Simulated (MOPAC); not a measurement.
**Si3H7O (SMILES [SiH3]O[SiH][SiH3]) at AM1**

Aim: the adiabatic ionisation energy of Si3H7O at AM1, from 2 runs. 

Program for the calculation: MOPAC 23.2.5.

14 further runs of the same task are left out: 14 set aside as unsound or not needed.

## Step 1: The structure to begin with

The species is Si3H7O (11 atoms), meant as a doublet with charge 0. SMILES: `[SiH3]O[SiH][SiH3]`. All atoms were displaced at random from a relaxed shape. The run starts from this shape.

Bond lengths: Si1–O2 1.634 Å, O2–Si3 1.656 Å, Si3–Si4 2.345 Å, Si1–H5 1.474 Å, Si1–H6 1.470 Å, Si1–H7 1.479 Å, Si3–H8 1.518 Å, Si4–H9 1.501 Å, Si4–H10 1.483 Å, Si4–H11 1.473 Å. Some angles: Si1–O2–Si3 144.9°, O2–Si3–Si4 112.8°, O2–Si1–H5 110.0°, O2–Si1–H6 108.0°, O2–Si1–H7 109.3°, O2–Si3–H8 106.7°, Si4–Si3–H8 114.3°, Si3–Si4–H9 113.7°, Si3–Si4–H10 106.3°, Si3–Si4–H11 109.3°.

## Step 2: A geometry optimisation at AM1

calc.mop

```
AM1 GRADIENTS DOUBLET DISP UHF CYCLES=300 GNORM=0.02 PRECISE EF THREADS=1 AUX(PRECISION=6)
H7OSi3 optimise

Si    -1.782481 +1     1.199015 +1    -0.088122 +1
O     -1.281006 +1    -0.263935 +1     0.439911 +1
Si    -0.163809 +1    -1.468924 +1     0.234619 +1
Si     1.979290 +1    -0.648732 +1    -0.250819 +1
H     -2.565937 +1     1.045152 +1    -1.326578 +1
H     -2.598229 +1     1.809924 +1     0.970991 +1
H     -0.604375 +1     2.053730 +1    -0.349165 +1
H     -0.231904 +1    -2.344031 +1     1.473404 +1
H      2.528398 +1     0.264608 +1     0.806157 +1
H      2.861478 +1    -1.835062 +1    -0.373737 +1
H      1.941961 +1     0.089629 +1    -1.525166 +1
```

Launch:

```console
$ mopac calc.mop
```

calc.out (excerpt; [...] marks lines left out):

```text
MOPAC v23.2.5
AM1 CALCULATION RESULTS
[...]
 *  GNORM      - EXIT WHEN GRADIENT NORM DROPS BELOW 0.020
[...]
           Empirical Formula: H7 O Si3  =    11 atoms
      MOLECULAR POINT GROUP   :   C1
[...]
 CYCLE:     1 TIME:   0.000 TIME LEFT:  2.00D  GRAD.:   133.115 HEAT: -35.80161
[...]
 CYCLE:   104 TIME:   0.000 TIME LEFT:  2.00D  GRAD.:     0.019 HEAT: -45.70146
[...]
     SCF FIELD WAS ACHIEVED
[...]
                              SUM =        -45.70146 KCAL/MOL = FINAL HEAT OF FORMATION
          TOTAL ENERGY            =       -667.36046 EV
          ELECTRONIC ENERGY       =      -1951.10055 EV
          CORE-CORE REPULSION     =       1283.74009 EV
          COSMO AREA              =        167.18 SQUARE ANGSTROMS
          COSMO VOLUME            =        169.52 CUBIC ANGSTROMS
          GRADIENT NORM           =          0.01859          =       0.00560 PER ATOM
          IONIZATION POTENTIAL    =          8.363362 EV
          ALPHA SOMO LUMO (EV)    =         -8.363 -0.849
          BETA  SOMO LUMO (EV)    =         -9.902 -0.621
          NO. OF ALPHA ELECTRONS  =         13
          NO. OF BETA  ELECTRONS  =         12
          MOLECULAR WEIGHT        =        107.3112         POINT GROUP:  C1
[...]
                             CARTESIAN COORDINATES
   1   Si       -2.012742122     1.283632835    -0.123998462
   2    O       -1.289039246    -0.173718766     0.490167712
   3   Si       -0.089603833    -1.387008678     0.332312874
   4   Si        2.179984441    -0.809162777    -0.295035938
   5    H       -2.536808283     1.061925762    -1.463574044
   6    H       -3.095004895     1.630263586     0.784590744
   7    H       -1.031769410     2.358021654    -0.164561344
   8    H       -0.128445989    -2.229447962     1.520199584
   9    H        2.929462886    -0.274937067     0.848841734
  10    H        2.825152163    -2.039712615    -0.769145169
  11    H        2.165175637     0.186182441    -1.373587992
           Empirical Formula: H7 O Si3  =    11 atoms
[...]
              NET ATOMIC CHARGES AND DIPOLE CONTRIBUTIONS
  ATOM NO.   TYPE          CHARGE      No. of ELECS.   s-Pop       p-Pop
    1         Si           1.142736        2.8573     0.81757     2.03969
    2          O          -0.811215        6.8112     1.81382     4.99740
    3         Si           0.730965        3.2690     0.97531     2.29373
    4         Si           0.121724        3.8783     0.92817     2.95011
    5          H          -0.238678        1.2387     1.23868
    6          H          -0.214249        1.2142     1.21425
    7          H          -0.239993        1.2400     1.23999
    8          H          -0.181093        1.1811     1.18109
    9          H          -0.103703        1.1037     1.10370
   10          H          -0.099559        1.0996     1.09956
   11          H          -0.106937        1.1069     1.10694
 DIPOLE           X         Y         Z       TOTAL
 POINT-CHG.    -1.593    -0.278    -1.208     2.018
 HYBRID         0.638     0.788     0.742     1.257
 SUM           -0.954     0.511    -0.466     1.178
[...]
                    (S**2)  =    0.764247
[...]
 * JOB ENDED NORMALLY *
[...]
```

It took 0.16 s on 1 thread of Intel Xeon 6975P-C (Granite Rapids), shared host.

The path in brief:

| step | energy from the first frame kept (eV) | largest force (eV/Å) |
| --- | --- | --- |
| 0 | 0.0000 | 4.1509 |
| 5 | -0.3634 | 0.3702 |
| 10 | -0.4008 | 0.2486 |
| 15 | -0.4087 | 0.0636 |
| 20 | -0.4117 | 0.0730 |
| 25 | -0.4217 | 0.0803 |
| 30 | -0.4242 | 0.0359 |
| 35 | -0.4267 | 0.0331 |
| 40 | -0.4276 | 0.0217 |
| 45 | -0.4280 | 0.0176 |
| 50 | -0.4283 | 0.0119 |
| 55 | -0.4284 | 0.0050 |
| 60 | -0.4284 | 0.0023 |
| 65 | -0.4284 | 0.0043 |
| 70 | -0.4284 | 0.0026 |
| 75 | -0.4286 | 0.0099 |
| 80 | -0.4289 | 0.0034 |
| 85 | -0.4291 | 0.0252 |
| 90 | -0.4292 | 0.0029 |
| 95 | -0.4293 | 0.0056 |
| 100 | -0.4293 | 0.0028 |
| 103 | -0.4293 | 0.0004 |

After the run. Bond lengths: Si1–O2 1.739 Å, O2–Si3 1.713 Å, Si3–Si4 2.425 Å, Si1–H5 1.455 Å, Si1–H6 1.455 Å, Si1–H7 1.455 Å, Si3–H8 1.457 Å, Si4–H9 1.468 Å, Si4–H10 1.468 Å, Si4–H11 1.468 Å. Some angles: Si1–O2–Si3 148.4°, O2–Si3–Si4 120.7°, O2–Si1–H5 110.3°, O2–Si1–H6 106.8°, O2–Si1–H7 110.4°, O2–Si3–H8 108.4°, Si4–Si3–H8 111.9°, Si3–Si4–H9 111.3°, Si3–Si4–H10 107.2°, Si3–Si4–H11 110.0°.

## Step 3: The singlet cation: a structure relaxation at AM1

job.mop

```
AM1 DISP GNORM=0.05 CYCLES=300 CHARGE=1 AUX(PRECISION=9) THREADS=1
optimise of H7OSi3

Si    -2.012742 +1     1.283633 +1    -0.123998 +1
O     -1.289039 +1    -0.173719 +1     0.490168 +1
Si    -0.089604 +1    -1.387009 +1     0.332313 +1
Si     2.179984 +1    -0.809163 +1    -0.295036 +1
H     -2.536808 +1     1.061926 +1    -1.463574 +1
H     -3.095005 +1     1.630264 +1     0.784591 +1
H     -1.031769 +1     2.358022 +1    -0.164561 +1
H     -0.128446 +1    -2.229448 +1     1.520200 +1
H      2.929463 +1    -0.274937 +1     0.848842 +1
H      2.825152 +1    -2.039713 +1    -0.769145 +1
H      2.165176 +1     0.186182 +1    -1.373588 +1
```

Launch:

```console
$ mopac job.mop
```

job.out:

```text
MOPAC v23.2.5
AM1 CALCULATION RESULTS

 *  AM1        - The AM1 Hamiltonian to be used
 *
 *
 *
 *                 CHARGE ON SYSTEM = +1
 *
 *
 *
 *  THREADS=1  - MULTI-THREADING NOT USED
 *  CYCLES=    - DO A MAXIMUM OF 300 STEPS
 *  GNORM      - EXIT WHEN GRADIENT NORM DROPS BELOW 0.050
 *  AUX        - OUTPUT AUXILIARY INFORMATION
 *  DISP       - PRINT DISPERSION AND HYDROGEN BOND ENERGIES
AM1 DISP GNORM=0.05 CYCLES=300 CHARGE=1 AUX(PRECISION=9) THREADS=1
 optimise of H7OSi3

   ATOM   CHEMICAL          X               Y               Z
  NUMBER   SYMBOL      (ANGSTROMS)     (ANGSTROMS)     (ANGSTROMS)

     1      Si         -2.01274200  *   1.28363300  *  -0.12399800  *
     2       O         -1.28903900  *  -0.17371900  *   0.49016800  *
     3      Si         -0.08960400  *  -1.38700900  *   0.33231300  *
     4      Si          2.17998400  *  -0.80916300  *  -0.29503600  *
     5       H         -2.53680800  *   1.06192600  *  -1.46357400  *
     6       H         -3.09500500  *   1.63026400  *   0.78459100  *
     7       H         -1.03176900  *   2.35802200  *  -0.16456100  *
     8       H         -0.12844600  *  -2.22944800  *   1.52020000  *
     9       H          2.92946300  *  -0.27493700  *   0.84884200  *
    10       H          2.82515200  *  -2.03971300  *  -0.76914500  *
    11       H          2.16517600  *   0.18618200  *  -1.37358800  *

          CARTESIAN COORDINATES

    NO.       ATOM           X           Y           Z

     1        Si         -2.0127      1.2836     -0.1240
     2         O         -1.2890     -0.1737      0.4902
     3        Si         -0.0896     -1.3870      0.3323
     4        Si          2.1800     -0.8092     -0.2950
     5         H         -2.5368      1.0619     -1.4636
     6         H         -3.0950      1.6303      0.7846
     7         H         -1.0318      2.3580     -0.1646
     8         H         -0.1284     -2.2294      1.5202
     9         H          2.9295     -0.2749      0.8488
    10         H          2.8252     -2.0397     -0.7691
    11         H          2.1652      0.1862     -1.3736

           Empirical Formula: H7 O Si3  =    11 atoms

      MOLECULAR POINT GROUP   :   C1

      RHF CALCULATION, NO. OF DOUBLY OCCUPIED LEVELS = 12

          Geometry optimization using EF

          DIAGONAL MATRIX USED AS START HESSIAN

 CYCLE:     1 TIME:   0.000 TIME LEFT:  2.00D  GRAD.:   106.387 HEAT:  136.9550
 CYCLE:     2 TIME:   0.000 TIME LEFT:  2.00D  GRAD.:    85.410 HEAT:  133.8623
 CYCLE:     3 TIME:   0.008 TIME LEFT:  2.00D  GRAD.:    45.519 HEAT:  130.7446
 CYCLE:     4 TIME:   0.000 TIME LEFT:  2.00D  GRAD.:    64.450 HEAT:  128.9597
 CYCLE:     5 TIME:   0.000 TIME LEFT:  2.00D  GRAD.:    27.820 HEAT:  127.2109
 CYCLE:     6 TIME:   0.000 TIME LEFT:  2.00D  GRAD.:    20.588 HEAT:  126.4997
 CYCLE:     7 TIME:   0.000 TIME LEFT:  2.00D  GRAD.:    23.105 HEAT:  126.0814
 CYCLE:     8 TIME:   0.000 TIME LEFT:  2.00D  GRAD.:    14.157 HEAT:  125.7593
 CYCLE:     9 TIME:   0.000 TIME LEFT:  2.00D  GRAD.:    11.641 HEAT:  125.5483
 CYCLE:    10 TIME:   0.000 TIME LEFT:  2.00D  GRAD.:    12.699 HEAT:  125.4930
 CYCLE:    11 TIME:   0.000 TIME LEFT:  2.00D  GRAD.:     7.579 HEAT:  125.3734
 CYCLE:    12 TIME:   0.000 TIME LEFT:  2.00D  GRAD.:     6.316 HEAT:  125.2373
 CYCLE:    13 TIME:   0.000 TIME LEFT:  2.00D  GRAD.:     7.074 HEAT:  125.1403
 CYCLE:    14 TIME:   0.000 TIME LEFT:  2.00D  GRAD.:     6.111 HEAT:  125.0593
 CYCLE:    15 TIME:   0.000 TIME LEFT:  2.00D  GRAD.:     5.601 HEAT:  124.9592
 CYCLE:    16 TIME:   0.008 TIME LEFT:  2.00D  GRAD.:     5.908 HEAT:  124.8407
 CYCLE:    17 TIME:   0.000 TIME LEFT:  2.00D  GRAD.:     5.667 HEAT:  124.7519
 CYCLE:    18 TIME:   0.000 TIME LEFT:  2.00D  GRAD.:     4.566 HEAT:  124.6985
 CYCLE:    19 TIME:   0.000 TIME LEFT:  2.00D  GRAD.:     4.529 HEAT:  124.6438
 CYCLE:    20 TIME:   0.000 TIME LEFT:  2.00D  GRAD.:     5.668 HEAT:  124.5600
 CYCLE:    21 TIME:   0.000 TIME LEFT:  2.00D  GRAD.:     6.636 HEAT:  124.4435
 CYCLE:    22 TIME:   0.000 TIME LEFT:  2.00D  GRAD.:     7.144 HEAT:  124.3290
 CYCLE:    23 TIME:   0.000 TIME LEFT:  2.00D  GRAD.:     4.278 HEAT:  124.2844
 CYCLE:    24 TIME:   0.000 TIME LEFT:  2.00D  GRAD.:     4.278 HEAT:  124.2356
 CYCLE:    25 TIME:   0.000 TIME LEFT:  2.00D  GRAD.:     4.621 HEAT:  124.2069
 CYCLE:    26 TIME:   0.000 TIME LEFT:  2.00D  GRAD.:     4.743 HEAT:  124.1471
 CYCLE:    27 TIME:   0.000 TIME LEFT:  2.00D  GRAD.:     4.520 HEAT:  124.0975
 CYCLE:    28 TIME:   0.000 TIME LEFT:  2.00D  GRAD.:     3.833 HEAT:  124.0598
 CYCLE:    29 TIME:   0.008 TIME LEFT:  2.00D  GRAD.:     3.942 HEAT:  124.0157
 CYCLE:    30 TIME:   0.000 TIME LEFT:  2.00D  GRAD.:     3.851 HEAT:  123.9769
 CYCLE:    31 TIME:   0.000 TIME LEFT:  2.00D  GRAD.:     3.715 HEAT:  123.9420
 CYCLE:    32 TIME:   0.000 TIME LEFT:  2.00D  GRAD.:     3.616 HEAT:  123.9165
 CYCLE:    33 TIME:   0.000 TIME LEFT:  2.00D  GRAD.:     3.824 HEAT:  123.8874
 CYCLE:    34 TIME:   0.000 TIME LEFT:  2.00D  GRAD.:     4.459 HEAT:  123.8454
 CYCLE:    35 TIME:   0.000 TIME LEFT:  2.00D  GRAD.:     4.742 HEAT:  123.7973
 CYCLE:    36 TIME:   0.000 TIME LEFT:  2.00D  GRAD.:     4.848 HEAT:  123.7351
 CYCLE:    37 TIME:   0.000 TIME LEFT:  2.00D  GRAD.:     4.478 HEAT:  123.6915
 CYCLE:    38 TIME:   0.000 TIME LEFT:  2.00D  GRAD.:     6.301 HEAT:  123.6157
 CYCLE:    39 TIME:   0.000 TIME LEFT:  2.00D  GRAD.:     4.740 HEAT:  123.5945
 CYCLE:    40 TIME:   0.000 TIME LEFT:  2.00D  GRAD.:     3.351 HEAT:  123.5521
 CYCLE:    41 TIME:   0.008 TIME LEFT:  2.00D  GRAD.:     2.430 HEAT:  123.5219
 CYCLE:    42 TIME:   0.000 TIME LEFT:  2.00D  GRAD.:     2.214 HEAT:  123.5045
 CYCLE:    43 TIME:   0.000 TIME LEFT:  2.00D  GRAD.:     1.853 HEAT:  123.4902
 CYCLE:    44 TIME:   0.000 TIME LEFT:  2.00D  GRAD.:     1.599 HEAT:  123.4846
 CYCLE:    45 TIME:   0.000 TIME LEFT:  2.00D  GRAD.:     1.400 HEAT:  123.4788
 CYCLE:    46 TIME:   0.000 TIME LEFT:  2.00D  GRAD.:     1.258 HEAT:  123.4756
 CYCLE:    47 TIME:   0.000 TIME LEFT:  2.00D  GRAD.:     1.582 HEAT:  123.4686
 CYCLE:    48 TIME:   0.000 TIME LEFT:  2.00D  GRAD.:     1.483 HEAT:  123.4646
 CYCLE:    49 TIME:   0.000 TIME LEFT:  2.00D  GRAD.:     1.398 HEAT:  123.4574
 CYCLE:    50 TIME:   0.000 TIME LEFT:  2.00D  GRAD.:     0.885 HEAT:  123.4538
 CYCLE:    51 TIME:   0.000 TIME LEFT:  2.00D  GRAD.:     0.370 HEAT:  123.4522
 CYCLE:    52 TIME:   0.008 TIME LEFT:  2.00D  GRAD.:     0.415 HEAT:  123.4514
 CYCLE:    53 TIME:   0.000 TIME LEFT:  2.00D  GRAD.:     0.451 HEAT:  123.4508
 CYCLE:    54 TIME:   0.000 TIME LEFT:  2.00D  GRAD.:     0.312 HEAT:  123.4504
 CYCLE:    55 TIME:   0.000 TIME LEFT:  2.00D  GRAD.:     0.246 HEAT:  123.4501
 CYCLE:    56 TIME:   0.000 TIME LEFT:  2.00D  GRAD.:     0.233 HEAT:  123.4500
 CYCLE:    57 TIME:   0.000 TIME LEFT:  2.00D  GRAD.:     0.183 HEAT:  123.4498
 CYCLE:    58 TIME:   0.000 TIME LEFT:  2.00D  GRAD.:     0.134 HEAT:  123.4498
 CYCLE:    59 TIME:   0.000 TIME LEFT:  2.00D  GRAD.:     0.154 HEAT:  123.4497
 CYCLE:    60 TIME:   0.000 TIME LEFT:  2.00D  GRAD.:     0.114 HEAT:  123.4497
 CYCLE:    61 TIME:   0.000 TIME LEFT:  2.00D  GRAD.:     0.106 HEAT:  123.4496
 CYCLE:    62 TIME:   0.000 TIME LEFT:  2.00D  GRAD.:     0.115 HEAT:  123.4496
 CYCLE:    63 TIME:   0.000 TIME LEFT:  2.00D  GRAD.:     0.119 HEAT:  123.4494
 CYCLE:    64 TIME:   0.000 TIME LEFT:  2.00D  GRAD.:     0.081 HEAT:  123.4494
 CYCLE:    65 TIME:   0.008 TIME LEFT:  2.00D  GRAD.:     0.051 HEAT:  123.4494
 CYCLE:    66 TIME:   0.000 TIME LEFT:  2.00D  GRAD.:     0.053 HEAT:  123.4493
 CYCLE:    67 TIME:   0.000 TIME LEFT:  2.00D  GRAD.:     0.061 HEAT:  123.4493
 CYCLE:    68 TIME:   0.000 TIME LEFT:  2.00D  GRAD.:     0.062 HEAT:  123.4493
 CYCLE:    69 TIME:   0.000 TIME LEFT:  2.00D  GRAD.:     0.199 HEAT:  123.4493
 CYCLE:    70 TIME:   0.000 TIME LEFT:  2.00D  GRAD.:     0.106 HEAT:  123.4492
 CYCLE:    71 TIME:   0.000 TIME LEFT:  2.00D  GRAD.:     0.105 HEAT:  123.4491
 CYCLE:    72 TIME:   0.000 TIME LEFT:  2.00D  GRAD.:     0.160 HEAT:  123.4490
 CYCLE:    73 TIME:   0.000 TIME LEFT:  2.00D  GRAD.:     0.193 HEAT:  123.4489
 CYCLE:    74 TIME:   0.000 TIME LEFT:  2.00D  GRAD.:     0.436 HEAT:  123.4490
 CYCLE:    75 TIME:   0.000 TIME LEFT:  2.00D  GRAD.:     0.199 HEAT:  123.4484
 CYCLE:    76 TIME:   0.000 TIME LEFT:  2.00D  GRAD.:     0.167 HEAT:  123.4483
 CYCLE:    77 TIME:   0.000 TIME LEFT:  2.00D  GRAD.:     0.157 HEAT:  123.4481
 CYCLE:    78 TIME:   0.008 TIME LEFT:  2.00D  GRAD.:     0.142 HEAT:  123.4481
 CYCLE:    79 TIME:   0.000 TIME LEFT:  2.00D  GRAD.:     0.332 HEAT:  123.4489
 CYCLE:    80 TIME:   0.000 TIME LEFT:  2.00D  GRAD.:     0.136 HEAT:  123.4480
 CYCLE:    81 TIME:   0.000 TIME LEFT:  2.00D  GRAD.:     0.110 HEAT:  123.4479
 CYCLE:    82 TIME:   0.000 TIME LEFT:  2.00D  GRAD.:     0.373 HEAT:  123.4470
 CYCLE:    83 TIME:   0.000 TIME LEFT:  2.00D  GRAD.:     0.259 HEAT:  123.4464
 CYCLE:    84 TIME:   0.000 TIME LEFT:  2.00D  GRAD.:     0.508 HEAT:  123.4447
 CYCLE:    85 TIME:   0.000 TIME LEFT:  2.00D  GRAD.:     0.162 HEAT:  123.4441
 CYCLE:    86 TIME:   0.000 TIME LEFT:  2.00D  GRAD.:     0.152 HEAT:  123.4429
 CYCLE:    87 TIME:   0.000 TIME LEFT:  2.00D  GRAD.:     1.632 HEAT:  123.4406
 CYCLE:    88 TIME:   0.000 TIME LEFT:  2.00D  GRAD.:     0.102 HEAT:  123.4405
 CYCLE:    89 TIME:   0.000 TIME LEFT:  2.00D  GRAD.:     0.302 HEAT:  123.4386
 CYCLE:    90 TIME:   0.008 TIME LEFT:  2.00D  GRAD.:     0.217 HEAT:  123.4383
 CYCLE:    91 TIME:   0.000 TIME LEFT:  2.00D  GRAD.:     2.202 HEAT:  123.4421
 CYCLE:    92 TIME:   0.000 TIME LEFT:  2.00D  GRAD.:     0.056 HEAT:  123.4383
 CYCLE:    93 TIME:   0.000 TIME LEFT:  2.00D  GRAD.:     0.040 HEAT:  123.4383

     GRADIENT =  0.04019 IS LESS THAN CUTOFF =  0.05000

 -------------------------------------------------------------------------------
 AM1 DISP GNORM=0.05 CYCLES=300 CHARGE=1 AUX(PRECISION=9) THREADS=1
 optimise of H7OSi3

     GEOMETRY OPTIMISED USING EIGENVECTOR FOLLOWING (EF).
     SCF FIELD WAS ACHIEVED

                              AM1 CALCULATION

          FINAL HEAT OF FORMATION =        123.43826 KCAL/MOL =     516.46570 KJ/MOL

          TOTAL ENERGY            =     -15220.55814 KCAL/MOL = ELECTRONIC ENERGY + CORE-CORE REPULSION
          ENERGY OF ATOMS         =      15343.99640 KCAL/MOL
                              SUM =        123.43826 KCAL/MOL
          DISPERSION ENERGY       =          0.00000 KCAL/MOL
                              SUM =        123.43826 KCAL/MOL = FINAL HEAT OF FORMATION

          TOTAL ENERGY            =       -660.02587 EV
          ELECTRONIC ENERGY       =      -1929.59279 EV
          CORE-CORE REPULSION     =       1269.56692 EV
          COSMO AREA              =        171.09 SQUARE ANGSTROMS
          COSMO VOLUME            =        169.90 CUBIC ANGSTROMS

          GRADIENT NORM           =          0.04019          =       0.01212 PER ATOM
          IONIZATION POTENTIAL    =         15.049372 EV
          HOMO LUMO ENERGIES (EV) =        -15.049 -6.520
          NO. OF FILLED LEVELS    =         12
          MOLECULAR WEIGHT        =        107.3112         POINT GROUP:  C1

          MOLECULAR DIMENSIONS (Angstroms)

            Atom       Atom       Distance
            H    10    H     6     7.14602
            H     7    H     8     4.00549
            H     5    H     9     3.91155

          SCF CALCULATIONS        =         97

          WALL-CLOCK TIME         =      0.062 SECONDS
          COMPUTATION TIME        =      0.063 SECONDS

   ATOM   CHEMICAL          X               Y               Z
  NUMBER   SYMBOL      (ANGSTROMS)     (ANGSTROMS)     (ANGSTROMS)

     1      Si         -2.35377183  *   1.29836047  *  -0.05412753  *
     2       O         -1.04002006  *   0.10468174  *   0.15724234  *
     3      Si          0.05394633  *  -1.08482247  *   0.44209719  *
     4      Si          2.39539629  *  -1.06342881  *  -0.28608390  *
     5       H         -2.87698570  *   1.03210638  *  -1.37931672  *
     6       H         -3.30053926  *   1.02855147  *   1.00855017  *
     7       H         -1.69873377  *   2.58551333  *   0.06473280  *
     8       H         -0.47892120  *  -2.19365617  *   1.20141674  *
     9       H          3.14527840  *  -0.58600408  *   0.87817839  *
    10       H          2.72418770  *  -2.44959140  *  -0.62571420  *
    11       H          2.52666805  *  -0.16453795  *  -1.43424452  *

                             CARTESIAN COORDINATES

   1   Si       -2.353771831     1.298360466    -0.054127533
   2    O       -1.040020060     0.104681745     0.157242340
   3   Si        0.053946326    -1.084822475     0.442097194
   4   Si        2.395396290    -1.063428806    -0.286083897
   5    H       -2.876985705     1.032106380    -1.379316723
   6    H       -3.300539265     1.028551466     1.008550167
   7    H       -1.698733767     2.585513331     0.064732803
   8    H       -0.478921204    -2.193656170     1.201416739
   9    H        3.145278405    -0.586004076     0.878178390
  10    H        2.724187699    -2.449591398    -0.625714196
  11    H        2.526668053    -0.164537949    -1.434244522

           Empirical Formula: H7 O Si3  =    11 atoms

      MOLECULAR POINT GROUP   :   C1

                  EIGENVALUES
 -40.76882 -23.59773 -20.53007 -20.01163 -19.55875 -18.90059 -18.27955 -16.76752
 -16.63943 -16.04585 -15.82200 -15.04937  -6.51974  -6.23798  -4.67225  -3.42459
  -2.68741  -2.62607  -2.42106  -2.16319  -1.93149  -1.92160  -1.64675

              NET ATOMIC CHARGES AND DIPOLE CONTRIBUTIONS

  ATOM NO.   TYPE          CHARGE      No. of ELECS.   s-Pop       p-Pop
    1         Si           1.184118        2.8159     0.84747     1.96842
    2          O          -0.820437        6.8204     1.80146     5.01897
    3         Si           1.177819        2.8222     0.99897     1.82321
    4         Si           0.419387        3.5806     0.91983     2.66078
    5          H          -0.184569        1.1846     1.18457
    6          H          -0.190677        1.1907     1.19068
    7          H          -0.187033        1.1870     1.18703
    8          H          -0.174261        1.1743     1.17426
    9          H          -0.075821        1.0758     1.07582
   10          H          -0.072774        1.0728     1.07277
   11          H          -0.075751        1.0758     1.07575
 DIPOLE           X         Y         Z       TOTAL
 POINT-CHG.     0.948    -1.494     0.426     1.820
 HYBRID        -0.925     0.135     0.241     0.966
 SUM            0.022    -1.359     0.666     1.514

          ATOMIC ORBITAL ELECTRON POPULATIONS

     Atom    s        px        py        pz
    1 Si   0.84747   0.57331   0.61005   0.78505
    2  O   1.80146   1.64543   1.62220   1.75134
    3 Si   0.99897   0.81943   0.55738   0.44640
    4 Si   0.91983   0.80897   0.93105   0.92076
    5  H   1.18457
    6  H   1.19068
    7  H   1.18703
    8  H   1.17426
    9  H   1.07582
   10  H   1.07277
   11  H   1.07575

 *                    *
 * JOB ENDED NORMALLY *
 *                    *

 TOTAL JOB TIME:             0.06 SECONDS

 == MOPAC DONE ==
```

It took 0.1 s on 1 thread of Intel Xeon 6975P-C (Granite Rapids), shared host.

Step by step:

| step | energy from the first frame kept (eV) | largest force (eV/Å) |
| --- | --- | --- |
| 0 | 0.0000 | 3.1282 |
| 4 | -0.4225 | 0.8160 |
| 8 | -0.4946 | 0.2090 |
| 12 | -0.5123 | 0.1277 |
| 16 | -0.5292 | 0.1146 |
| 20 | -0.5425 | 0.1531 |
| 24 | -0.5528 | 0.1012 |
| 28 | -0.5611 | 0.0831 |
| 32 | -0.5667 | 0.0839 |
| 36 | -0.5752 | 0.0921 |
| 40 | -0.5825 | 0.0539 |
| 44 | -0.5844 | 0.0264 |
| 48 | -0.5853 | 0.0352 |
| 52 | -0.5856 | 0.0095 |
| 56 | -0.5856 | 0.0033 |
| 60 | -0.5856 | 0.0020 |
| 64 | -0.5857 | 0.0009 |
| 68 | -0.5857 | 0.0037 |
| 72 | -0.5857 | 0.0045 |
| 76 | -0.5857 | 0.0033 |
| 80 | -0.5857 | 0.0028 |
| 84 | -0.5859 | 0.0031 |
| 88 | -0.5861 | 0.0066 |
| 92 | -0.5861 | 0.0007 |

After the run. Bond lengths: Si1–O2 1.788 Å, O2–Si3 1.641 Å, Si3–Si4 2.452 Å, Si1–H5 1.449 Å, Si1–H6 1.449 Å, Si1–H7 1.449 Å, Si3–H8 1.446 Å, Si4–H9 1.465 Å, Si4–H10 1.465 Å, Si4–H11 1.464 Å. Some angles: Si1–O2–Si3 174.0°, O2–Si3–Si4 125.4°, O2–Si1–H5 104.5°, O2–Si1–H6 105.6°, O2–Si1–H7 104.5°, O2–Si3–H8 113.7°, Si4–Si3–H8 121.0°, Si3–Si4–H9 104.8°, Si3–Si4–H10 106.0°, Si3–Si4–H11 108.9°.

[end of part 1 of 2]
